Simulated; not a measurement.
# TiWC2: from a guess to a relaxed structure

Aim: relax a trial structure of TiWC2 and see where it ends.

Method: DFT PBE, scalar-relativistic, plane waves, PAW.

**1. The system as given**

The structure is orthorhombic, space group Immm (No. 71). Conventional cell: a = 4.741 Å, b = 4.971 Å, c = 5.095 Å, α = 90.00°, β = 90.00°, γ = 90.00°. Ti (site symmetry mmm) has 2 C at 1.66 Å as nearest neighbours. W (site symmetry mmm) is surrounded by 2 Ti at 2.37 Å and 4 C at 2.68 Å. C (site symmetry m2m) is surrounded by 1 C at 1.65 Å and 1 Ti at 1.66 Å.

As a file:

```xyz
4
Lattice="-2.3706 2.4853 2.5477 2.3706 -2.4853 2.5477 2.3706 2.4853 -2.5477" Properties=species:S:1:pos:R:3 pbc="T T T"
Ti    2.3706    0.0000    0.0000
W     0.0000    0.0000    0.0000
C     0.0000    0.8254    2.5477
C     2.3706    1.6600    0.0000
```

The cell is invented: random cell by space group and Wyckoff sites (Immm, No. 71). Lengths come from tabulated atomic sizes and are only a guess.

**2. Probe: one point on a coarse mesh**

Contents of input.yaml:

```yaml
crystal:
  lattice:
    - [-2.37059372, 2.48531461, 2.54770638]
    - [2.37059372, -2.48531461, 2.54770638]
    - [2.37059372, 2.48531461, -2.54770638]
  atoms:
    - { symbol: Ti, position: [0.0, 0.5, 0.5] }
    - { symbol: W, position: [0.0, 0.0, 0.0] }
    - { symbol: C, position: [0.66604708, 0.5, 0.16604708] }
    - { symbol: C, position: [0.33395292, 0.5, 0.83395292] }
basis:
  ecutwfc: 420
kpoints:
  mp_grid: { grid: [6, 6, 6] }
hamiltonian:
  xc: pbe
scf:
  occupations: { method: gaussian, width: 0.1 }
  lower_state_search: "off"
output:
  forces: true
  stress: true
  eigenvalues: true
```

Command:

```console
$ dft run input.yaml --threads 1 --pin off --max-ram 2560MiB --backend cpu --events-out ev --progress --plain --runs-dir out
```

Output, shortened:

```text
[...]
SCF converged after 7 iterations
Free energy (F): -13375.591290 eV
[...]
E sigma→0 (E₀):  -13375.584930 eV
Entropy (-TS):   -0.012720 eV (-3.180 meV/atom)
Fermi energy:    11.007069 eV
[...]
--- Forces (eV/Å), atoms counted from 1 ---
  atom   1  Ti     0.00000000     0.00000000     0.00000000
  atom   2  W      0.00000000     0.00000000     0.00000000
  atom   3  C      0.00000000   -13.08733464     0.00000000
  atom   4  C      0.00000000    13.08733464     0.00000000
[...]
--- Stress (GPa, compression-positive) ---
       10.989670       0.000000       0.000000
        0.000000      65.118416       0.000000
        0.000000       0.000000     -39.688627
  P = ⅓ Tr σ = 12.1398 GPa (121.398 kbar)
--- Band table (eV; the first three rows and the last of 46) ---
  k-point 0: bands = ["-63.3221", "-44.6763", "-27.6291", "-27.6111", "-27.5764", "-21.7846", "-20.9740", "-20.8093", "-2.0102", "5.8300", "6.1705", "6.8226", "7.1624", "7.5828", "8.5244", "8.7906", "9.2776", "9.7636", "11.8620", "13.1733", "14.3032"]
[...]
```

Wall time 13 s (1 thread of Intel Xeon at 2.50GHz (Skylake/Cascade Lake), shared host); peak memory 0.39 GiB.

From the probe: pressure 12.1 GPa, largest force 13.09 eV/Å, gap on this mesh none (metal). A guess like this is first relaxed loosely on the coarse mesh.

**3. Rough relaxation on the coarse mesh**

input.yaml: that of step 2 with these lines changed.

```diff
@@ -23 +23,6 @@
   eigenvalues: true
+relax:
+  adjacent_minimum: "off"
+  f_tol: 0.04
+  max_steps: 70
+  cell: { stress_tol: 0.4 }
```

Command:

```console
$ dft run input.yaml --threads 1 --pin off --max-ram 2560MiB --backend cpu --events-out ev --progress --plain --runs-dir out
```

Output:

```text
Warning: RAYON_NUM_THREADS=1 ignored (pool sized by the plan → 1); use --threads N
Engine: dft, x86_64-unknown-linux-gnu
Pseudopotentials: kind: paw
Pseudopotential: Ti, paw, valence charge 12, recommended cutoff 420 eV (normal), Ti.paw
Pseudopotential: W, paw, valence charge 14, recommended cutoff 420 eV (normal), W.paw
Pseudopotential: C, paw, valence charge 4, recommended cutoff 420 eV (normal), C.paw
Functional definition: PBE
  parameter kappa = 0.804
  parameter beta = 0.06672455060314922
  exchange = pbe_x(kappa = kappa, mu = beta*pi^2/3)
  correlation = pbe_c(beta = beta)
Crystal: 4 atoms, lattice volume = 60.041 Å³
Basis set: ecut = 420 eV, 1163 PW (Γ), exchange–correlation on 60×60×60 points (8 copies of the dense FFT grid, shifted against one another)
Bands: 21, of which v1, the nominal top of the filled ones, is band 17 counted from 1 (16 counted from 0)
Symmetry: 8 space group operations
Space group: Immm (ITA 71), of the structure as read, at distance tolerance 3.9e-5 Å
k-points: 46 of 216
Non-local potential: Ti, projectors of the file, l = 0: 3, l = 1: 2, l = 2: 3, l = 3: 1
Non-local potential: W, projectors of the file, l = 0: 3, l = 1: 2, l = 2: 2, l = 3: 1
Non-local potential: C, projectors of the file, l = 0: 2, l = 1: 2, l = 2: 1
PAW form: soft (Blöchl's): semilocal exchange-correlation on the pseudo side does not see the compensation charge
PAW one-centre angular grid: Ti, 590 points (default); XC on 64 Gauss nodes
PAW one-centre angular grid: W, 590 points (default); XC on 64 Gauss nodes
PAW one-centre angular grid: C, 110 points (default); XC on 64 Gauss nodes
Initial density: superposition of atomic densities (neutral atoms: chi_scale 0, normalization atom), corrected by the library's trained network
Initial wavefunctions: pseudopotential atomic-orbital guess
Functional: x = pbe(κ = 0.804, μ = 0.2195149727645171), c = pbe(β = 0.06672455060314922)
SCF iter   1: F=—  HF=-13375.631286 eV  |F-HF|=—  |Δ(HF+E_count)|=         —  Δρ=1.88e-2  dr2=2.23e-1  ethr=1.77e-3  ⟨swp⟩=4.3  Hψ=4253  notcnv=0
preconditioner: auto → Kerker (q_TF=auto, 2.482 Å⁻¹)  [metal: Δε(μ)=0.017 eV  Ē_g=5.643 eV  σ=0.100 eV  W_gap=0.10  n_scr=14 (ndim 8)  ℏωp=20.3 eV  f_vac=0.001  D(μ)=2.59/eV (n_scr^D=18)]
SCF iter   2: F=—  HF=-13375.596822 eV  |F-HF|=—  |Δ(HF+E_count)|=   3.45e-2  Δρ=7.74e-3  dr2=3.95e-2  ethr=6.55e-4  ⟨swp⟩=1.2  Hψ=1345  notcnv=0
SCF iter   3: F=—  HF=-13375.591190 eV  |F-HF|=—  |Δ(HF+E_count)|=   5.63e-3  Δρ=1.47e-3  dr2=1.08e-3  ethr=1.16e-4  ⟨swp⟩=2.3  Hψ=1358  notcnv=0
SCF iter   4: F=—  HF=-13375.591267 eV  |F-HF|=—  |Δ(HF+E_count)|=   7.72e-5  Δρ=4.53e-4  dr2=1.09e-4  ethr=3.17e-6  ⟨swp⟩=2.0  Hψ=1337  notcnv=0
SCF iter   5: F=—  HF=-13375.591276 eV  |F-HF|=—  |Δ(HF+E_count)|=   9.23e-6  Δρ=1.15e-4  dr2=6.88e-6  ethr=3.20e-7  ⟨swp⟩=2.6  Hψ=1630  notcnv=0
SCF iter   6: F=—  HF=-13375.591290 eV  |F-HF|=—  |Δ(HF+E_count)|=   1.35e-5  Δρ=2.98e-5  dr2=6.94e-7  ethr=2.02e-8  ⟨swp⟩=2.0  Hψ=1338  notcnv=0
SCF iter   7: F=-13375.591290 eV  HF=-13375.591290 eV  |F-HF|=2.26e-9  |Δ(HF+E_count)|=   1.32e-7  Δρ=8.26e-6  dr2=5.61e-8  ethr=2.94e-10  ⟨swp⟩=6.0  Hψ=4019  notcnv=0
SCF 1 converged in 7 iterations: F = -13375.591290 eV  dr2 = 5.61e-8
relax step   1: F+E_penalty+E_count = -13375.59128986 eV  Δ(F+E_penalty+E_count) = +0.000e0 eV  max|allowed force component| = 1.309e1 eV/Å  Δτ_max = 0.0000 Å  P = +12.140 GPa  Ω = 60.041 Å³  (7 SCF iters, dr2 threshold 1.00e-7 eV, accepted)
Crystal: 4 atoms, lattice volume = 58.697 Å³
Basis set: ecut = 420 eV, 1133 PW (Γ), exchange–correlation on 60×60×60 points (8 copies of the dense FFT grid, shifted against one another)
Initial density: handed on by an earlier stage of this run
Initial wavefunctions: those handed on with the density
iter 1 solved again at ethr=1.98e-3 eV; its pass at ethr=3.10e-3 eV (dr2=6.72e-1 eV) is discarded
SCF iter   1: F=—  HF=-13378.611289 eV  |F-HF|=—  |Δ(HF+E_count)|=         —  Δρ=2.69e-2  dr2=6.78e-1  ethr=1.98e-3  ⟨swp⟩=1.0  Hψ=6620  notcnv=0
preconditioner: auto → Kerker (q_TF=auto, 2.491 Å⁻¹)  [metal: Δε(μ)=0.029 eV  Ē_g=5.902 eV  σ=0.100 eV  W_gap=0.16  n_scr=14 (ndim 8)  ℏωp=20.6 eV  f_vac=0.000  D(μ)=3.21/eV (n_scr^D=26)]
SCF iter   2: F=—  HF=-13378.522071 eV  |F-HF|=—  |Δ(HF+E_count)|=   8.92e-2  Δρ=1.05e-2  dr2=9.34e-2  ethr=1.98e-3  ⟨swp⟩=2.2  Hψ=1350  notcnv=0
SCF iter   3: F=—  HF=-13378.503023 eV  |F-HF|=—  |Δ(HF+E_count)|=   1.90e-2  Δρ=2.56e-3  dr2=3.11e-3  ethr=2.75e-4  ⟨swp⟩=2.0  Hψ=1369  notcnv=0
SCF iter   4: F=—  HF=-13378.502296 eV  |F-HF|=—  |Δ(HF+E_count)|=   7.27e-4  Δρ=5.19e-4  dr2=1.45e-4  ethr=9.13e-6  ⟨swp⟩=2.0  Hψ=1398  notcnv=0
SCF iter   5: F=—  HF=-13378.502279 eV  |F-HF|=—  |Δ(HF+E_count)|=   1.65e-5  Δρ=1.35e-4  dr2=1.09e-5  ethr=4.26e-7  ⟨swp⟩=2.4  Hψ=1391  notcnv=0
SCF iter   6: F=—  HF=-13378.502280 eV  |F-HF|=—  |Δ(HF+E_count)|=   1.16e-6  Δρ=3.72e-5  dr2=8.74e-7  ethr=3.21e-8  ⟨swp⟩=2.4  Hψ=1508  notcnv=0
SCF iter   7: F=-13378.502281 eV  HF=-13378.502281 eV  |F-HF|=5.64e-9  |Δ(HF+E_count)|=   2.16e-7  Δρ=1.16e-5  dr2=1.47e-7  ethr=1.18e-9  ⟨swp⟩=5.6  Hψ=4167  notcnv=0
SCF 2 converged in 7 iterations: F = -13378.502281 eV  dr2 = 1.47e-7
relax step   2: F+E_penalty+E_count = -13378.50228060 eV  Δ(F+E_penalty+E_count) = -2.911e0 eV  max|allowed force component| = 8.733e0 eV/Å  Δτ_max = 0.0806 Å  P = +4.280 GPa  Ω = 58.697 Å³  energy of the carried Pulay correction = +1.691e-3 eV  (7 SCF iters, dr2 threshold 4.00e-7 eV, accepted)
Crystal: 4 atoms, lattice volume = 56.952 Å³
Basis set: ecut = 420 eV, 1083 PW (Γ), exchange–correlation on 60×60×60 points (8 copies of the dense FFT grid, shifted against one another)
SCF iter   1: F=—  HF=-13380.891271 eV  |F-HF|=—  |Δ(HF+E_count)|=         —  Δρ=5.29e-2  dr2=2.28e0  ethr=3.10e-3  ⟨swp⟩=8.0  Hψ=5362  notcnv=0
preconditioner: auto → Kerker (q_TF=auto, 2.504 Å⁻¹)  [metal: Δε(μ)=0.040 eV  Ē_g=6.578 eV  σ=0.100 eV  W_gap=0.22  n_scr=14 (ndim 8)  ℏωp=20.9 eV  f_vac=0.000  D(μ)=4.08/eV (n_scr^D=46)]
SCF iter   2: F=—  HF=-13380.506309 eV  |F-HF|=—  |Δ(HF+E_count)|=   3.85e-1  Δρ=2.31e-2  dr2=3.91e-1  ethr=3.10e-3  ⟨swp⟩=2.2  Hψ=1627  notcnv=0  defer=2
SCF iter   3: F=—  HF=-13380.402712 eV  |F-HF|=—  |Δ(HF+E_count)|=   1.04e-1  Δρ=4.16e-3  dr2=8.73e-3  ethr=1.15e-3  ⟨swp⟩=2.1  Hψ=1562  notcnv=0  defer=2
SCF iter   4: F=—  HF=-13380.400883 eV  |F-HF|=—  |Δ(HF+E_count)|=   1.83e-3  Δρ=9.22e-4  dr2=5.86e-4  ethr=2.57e-5  ⟨swp⟩=2.1  Hψ=1659  notcnv=0  defer=1
SCF iter   5: F=—  HF=-13380.400827 eV  |F-HF|=—  |Δ(HF+E_count)|=   5.63e-5  Δρ=2.37e-4  dr2=3.00e-5  ethr=1.72e-6  ⟨swp⟩=2.0  Hψ=1322  notcnv=0  defer=1
SCF iter   6: F=—  HF=-13380.400825 eV  |F-HF|=—  |Δ(HF+E_count)|=   1.63e-6  Δρ=4.70e-5  dr2=1.49e-6  ethr=8.81e-8  ⟨swp⟩=2.5  Hψ=1543  notcnv=0  defer=1
SCF iter   7: F=-13380.400825 eV  HF=-13380.400825 eV  |F-HF|=1.61e-8  |Δ(HF+E_count)|=   2.29e-7  Δρ=1.23e-5  dr2=1.17e-7  ethr=1.18e-9  ⟨swp⟩=7.1  Hψ=5070  notcnv=0
SCF 3 converged in 7 iterations: F = -13380.400825 eV  dr2 = 1.17e-7
relax step   3: F+E_penalty+E_count = -13380.40082528 eV  Δ(F+E_penalty+E_count) = -1.899e0 eV  max|allowed force component| = 2.842e0 eV/Å  Δτ_max = 0.1274 Å  P = +7.633 GPa  Ω = 56.952 Å³  energy of the carried Pulay correction = +3.944e-3 eV  (7 SCF iters, dr2 threshold 4.00e-7 eV, accepted)
[... from here on, the SCF cycles and remarks between the steps are left out ...]
relax step   4: F+E_penalty+E_count = -13381.44961416 eV  Δ(F+E_penalty+E_count) = -1.049e0 eV  max|allowed force component| = 6.128e-1 eV/Å  Δτ_max = 0.0237 Å  P = +1.305 GPa  Ω = 56.308 Å³  energy of the carried Pulay correction = +4.794e-3 eV  (6 SCF iters, dr2 threshold 4.00e-7 eV, accepted)
relax step   5: F+E_penalty+E_count = -13382.05706738 eV  Δ(F+E_penalty+E_count) = -6.075e-1 eV  max|allowed force component| = 5.895e-1 eV/Å  Δτ_max = 0.0118 Å  P = +5.817 GPa  Ω = 54.918 Å³  energy of the carried Pulay correction = +6.658e-3 eV  (6 SCF iters, dr2 threshold 4.00e-7 eV, accepted)
relax step   6: F+E_penalty+E_count = -13382.28765448 eV  Δ(F+E_penalty+E_count) = -2.306e-1 eV  max|allowed force component| = 1.903e-1 eV/Å  Δτ_max = 0.0021 Å  P = +3.406 GPa  Ω = 56.587 Å³  energy of the carried Pulay correction = +4.424e-3 eV  (7 SCF iters, dr2 threshold 4.00e-7 eV, accepted)
relax step   7: F+E_penalty+E_count = -13382.30646799 eV  Δ(F+E_penalty+E_count) = -1.881e-2 eV  max|allowed force component| = 7.991e-2 eV/Å  Δτ_max = 0.0007 Å  P = -1.840 GPa  Ω = 58.781 Å³  energy of the carried Pulay correction = +1.584e-3 eV  (6 SCF iters, dr2 threshold 4.00e-7 eV, accepted)
relax step   8: F+E_penalty+E_count = -13382.31243763 eV  Δ(F+E_penalty+E_count) = -5.970e-3 eV  max|allowed force component| = 6.284e-2 eV/Å  Δτ_max = 0.0013 Å  P = +0.359 GPa  Ω = 58.298 Å³  energy of the carried Pulay correction = +2.200e-3 eV  (6 SCF iters, dr2 threshold 4.00e-7 eV, accepted)
relax step   9: F+E_penalty+E_count = -13382.31253884 eV  Δ(F+E_penalty+E_count) = -1.012e-4 eV  max|allowed force component| = 6.835e-3 eV/Å  Δτ_max = 0.0002 Å  P = -0.004 GPa  Ω = 58.406 Å³  energy of the carried Pulay correction = +2.062e-3 eV  (6 SCF iters, dr2 threshold 4.00e-7 eV, accepted)
relax step  10: F+E_penalty+E_count = -13382.34330166 eV  Δ(F+E_penalty+E_count) = -3.076e-2 eV  max|allowed force component| = 1.802e-3 eV/Å  Δτ_max = 0.0000 Å  P = +0.642 GPa  Ω = 58.406 Å³  stress off target by 1.37e0 GPa  SCF on the basis re-selected at this cell (its energy is not comparable with the rows above)  (6 SCF iters)
relax step  11: F+E_penalty+E_count = -13382.34590042 eV  Δ(F+E_penalty+E_count) = -2.599e-3 eV  max|allowed force component| = 1.216e-2 eV/Å  Δτ_max = 0.0005 Å  P = +0.081 GPa  Ω = 58.962 Å³  energy of the carried Pulay correction = -6.311e-4 eV  (6 SCF iters, dr2 threshold 4.00e-7 eV, accepted)
iter 1 solved again at ethr=6.77e-8 eV; its pass at ethr=3.10e-3 eV (dr2=2.30e-5 eV) is discarded
SCF iter   1: F=—  HF=-13382.346624 eV  |F-HF|=—  |Δ(HF+E_count)|=         —  Δρ=6.82e-5  dr2=2.42e-7  ethr=6.77e-8  ⟨swp⟩=3.8  Hψ=6867  notcnv=0
preconditioner: auto → Kerker (q_TF=auto, 2.489 Å⁻¹)  [metal: Δε(μ)=0.014 eV  Ē_g=6.101 eV  σ=0.100 eV  W_gap=0.08  n_scr=16 (ndim 8)  ℏωp=20.5 eV  f_vac=0.000  D(μ)=3.70/eV (n_scr^D=38)]
SCF iter   2: F=—  HF=-13382.346632 eV  |F-HF|=—  |Δ(HF+E_count)|=   7.84e-6  Δρ=3.55e-5  dr2=6.11e-8  ethr=7.11e-10  ⟨swp⟩=2.0  Hψ=1359  notcnv=0
iter 3 did not close the SCF: its close was put off for the readings that it lacked (scf_convergence_deferred on its scf_iter line)
SCF iter   3: F=-13382.346636 eV  HF=-13382.346636 eV  |F-HF|=4.54e-9  |Δ(HF+E_count)|=   3.29e-6  Δρ=2.51e-6  dr2=2.31e-9  ethr=1.80e-10  ⟨swp⟩=2.0  Hψ=1374  notcnv=0
iter 4 did not close the SCF: its close was put off for the readings that it lacked (scf_convergence_deferred on its scf_iter line)
SCF iter   4: F=-13382.346636 eV  HF=-13382.346636 eV  |F-HF|=2.11e-10  |Δ(HF+E_count)|=   4.72e-9  Δρ=6.67e-7  dr2=3.54e-10  ethr=6.80e-12  ⟨swp⟩=2.1  Hψ=1357  notcnv=0
iter 5 did not close the SCF: its close was put off for the readings that it lacked (scf_convergence_deferred on its scf_iter line)
SCF iter   5: F=-13382.346636 eV  HF=-13382.346636 eV  |F-HF|=7.28e-12  |Δ(HF+E_count)|=  2.58e-10  Δρ=2.07e-7  dr2=3.33e-11  ethr=1.04e-12  ⟨swp⟩=2.1  Hψ=1262  notcnv=0
SCF iter   6: F=-13382.346636 eV  HF=-13382.346636 eV  |F-HF|=1.82e-12  |Δ(HF+E_count)|=  7.28e-12  Δρ=3.80e-8  dr2=1.02e-12  ethr=1.00e-12  ⟨swp⟩=2.0  Hψ=2373  notcnv=0
SCF 12 converged in 6 iterations: F = -13382.346636 eV  dr2 = 1.02e-12
relax step  12: F+E_penalty+E_count = -13382.34663561 eV  Δ(F+E_penalty+E_count) = -7.352e-4 eV  max|allowed force component| = 1.238e-2 eV/Å  Δτ_max = 0.0000 Å  P = +0.095 GPa  Ω = 58.962 Å³  stress off target by 2.39e-1 GPa  SCF on the basis re-selected at this cell (its energy is not comparable with the rows above)  (6 SCF iters)
basis re-selected at this cell: Δ(F+E_penalty+E_count) = -7.352e-4 eV, ΔP = +0.014 GPa vs the last step (what re-selecting the basis moved, of the pressure what is left beyond the Pulay correction that the steps carried, after the strain that the cell walked since its last selection, with what the two solves' SCF thresholds leave and, on support functions, any second-order correction that the steps lacked; it is no measure of the basis error at this ecutwfc). This SCF's stress stands 2.39e-1 GPa from its target on what of the cell is left free (relax.cell.stress_tol is 4.00e-1 GPa) and its largest allowed force component is 1.24e-2 eV/Å (relax.f_tol is 4.00e-2 eV/Å): within both
SCF converged after 6 iterations
Free energy (F): -13382.346636 eV
Harris-Foulkes:  -13382.346636 eV  (|F-HF|=1.82e-12)
Internal energy: -13382.328129 eV  (E = F + TS)
E sigma→0 (E₀):  -13382.337382 eV
Entropy (-TS):   -0.018507 eV (-4.627 meV/atom)
Fermi energy:    11.475503 eV
--- Per-component energies (eV) ---
  E_band       = -387.049899
  E_kinetic    = 896.501683
  E_local      = -2250.503398  (includes V_loc(G=0)·N_el)
  E_nonlocal   = 65.046798
  E_hartree    = 842.893508
  E_xc         = -457.455178
  E_vxc        = -475.694175  (∫ρ·V_xc dr)
  E_paw        = -9807.955766  (= ΣΔE_a)
  E_vpaw       = -308.187890  (= ΣTr[D̂ρ^β])
  E_aug_tail   = 0.000054  (compensation charges beyond the density's cutoff)
  E_ewald      = -2670.855831
  E_smearing   = -0.018507  (= −TS)
  E_closure    = -0.000000  (closes the sum)
  Σ components = -13382.346636   (vs F -13382.346636, Δ=0.00e0)
--- Forces (eV/Å), atoms counted from 1 ---
  atom   1  Ti     0.00000000     0.00000000    -0.00000000
  atom   2  W      0.00000000     0.00000000     0.00000000
  atom   3  C      0.00000000    -0.01238127     0.00000000
  atom   4  C      0.00000000     0.01238127     0.00000000
  max |Σ_I F_I| component: 1.73e-18 eV/Å
--- Stress (GPa, compression-positive) ---
        0.239448       0.000000       0.000000
        0.000000       0.113347       0.000000
        0.000000       0.000000      -0.068583
  P = ⅓ Tr σ = 0.0947 GPa (0.947 kbar)
--- Band table (eV; the first three rows and the last of 46) ---
  k-point 0: bands = ["-62.3168", "-45.5816", "-26.8208", "-26.5732", "-26.5293", "-21.9159", "-21.8596", "-21.7719", "-4.4466", "5.0846", "5.5677", "7.4225", "8.1209", "8.2684", "8.6368", "8.6607", "9.9485", "10.7669", "13.5966", "13.9906", "14.2182"]
  k-point 1: bands = ["-62.3168", "-45.5817", "-26.8212", "-26.5688", "-26.5302", "-21.9163", "-21.8694", "-21.7732", "-4.3992", "4.4104", "6.1882", "7.5074", "7.5409", "8.5311", "8.8196", "9.4287", "10.2012", "10.9927", "13.5205", "13.7348", "13.8058"]
  k-point 2: bands = ["-62.3168", "-45.5817", "-26.8221", "-26.5604", "-26.5318", "-21.9171", "-21.8891", "-21.7757", "-4.3028", "3.7746", "6.7737", "7.1832", "7.7296", "8.3071", "9.5968", "10.7843", "10.7988", "11.5071", "13.0004", "13.0551", "13.4455"]
  k-point 45: bands = ["-62.3166", "-45.5811", "-26.8249", "-26.5825", "-26.5386", "-21.9173", "-21.8623", "-21.7761", "-4.2371", "4.4886", "6.3715", "6.6389", "8.0391", "8.1506", "9.1030", "10.3221", "10.9172", "11.5246", "12.5858", "13.3875", "13.6875"]
--- Relaxed structure (10 steps of the walk, 10 accepted, 2 SCFs on fresh bases) ---
  F+E_penalty+E_count = -13382.34663561 eV   max|allowed force component| = 1.238e-2 eV/Å   (the final SCF, on the basis selected at the relaxed cell)
  cell:  # Å, volume = 58.9625 Å³
    - [-2.7338743787009965, 2.718483815743979, 1.9834007699156724]
    - [2.7338743787009965, -2.718483815743979, 1.9834007699156724]
    - [2.7338743787009965, 2.718483815743979, -1.9834007699156724]
  atoms:
    - { symbol: Ti, position: [-1.0906085774041474e-20, 0.5, 0.5] }
    - { symbol: W, position: [-1.0906085774040852e-20, 2.9033998543098593e-34, -1.0906085774041142e-20] }
    - { symbol: C, position: [0.6275838030285321, 0.5, 0.12758380302853203] }
    - { symbol: C, position: [0.3724161969714679, 0.5, 0.8724161969714679] }
```

Wall time 2.8 min (1 thread of Intel Xeon at 2.50GHz (Skylake/Cascade Lake), shared host); peak memory 0.41 GiB.

Relaxation path:

```
step  energy from step 1 (eV/cell)  largest force component (eV/Å)  pressure (GPa)  volume (Å³)
   1                        0.0000                         13.0873           12.14        60.04
   2                       -2.9110                          8.7329            4.28        58.70
   3                       -4.8095                          2.8422            7.63        56.95
   4                       -5.8583                          0.6128            1.31        56.31
   5                       -6.4658                          0.5895            5.82        54.92
   6                       -6.6964                          0.1903            3.41        56.59
   7                       -6.7152                          0.0799           -1.84        58.78
   8                       -6.7211                          0.0628            0.36        58.30
   9                       -6.7212                          0.0068            0.00        58.41
  10                       -6.7520                          0.0018            0.64        58.41
  11                       -6.7546                          0.0122            0.08        58.96
  12                       -6.7553                          0.0124            0.09        58.96
```

Step 1 is the start. Steps 10, 12 each repeat the geometry before them on a plane-wave basis chosen anew, so the energy can jump there without any move.

Lengths and angles in the start's conventional setting:

|  | before | after | change |
| --- | --- | --- | --- |
| a (Å) | 4.741 | 5.468 | +15.3 % |
| b (Å) | 4.971 | 5.437 | +9.4 % |
| c (Å) | 5.095 | 3.967 | -22.1 % |
| volume (Å³/atom) | 15.01 | 14.74 | -1.8 % |
| shortest distance (Å) | 1.651 | 1.387 | -16.0 % |
| space group (0.01 Å) | Immm | Immm | same |

The run keeps the 8 symmetry operations of the start, so it could not have lowered the symmetry.

[end of part 1 of 4]
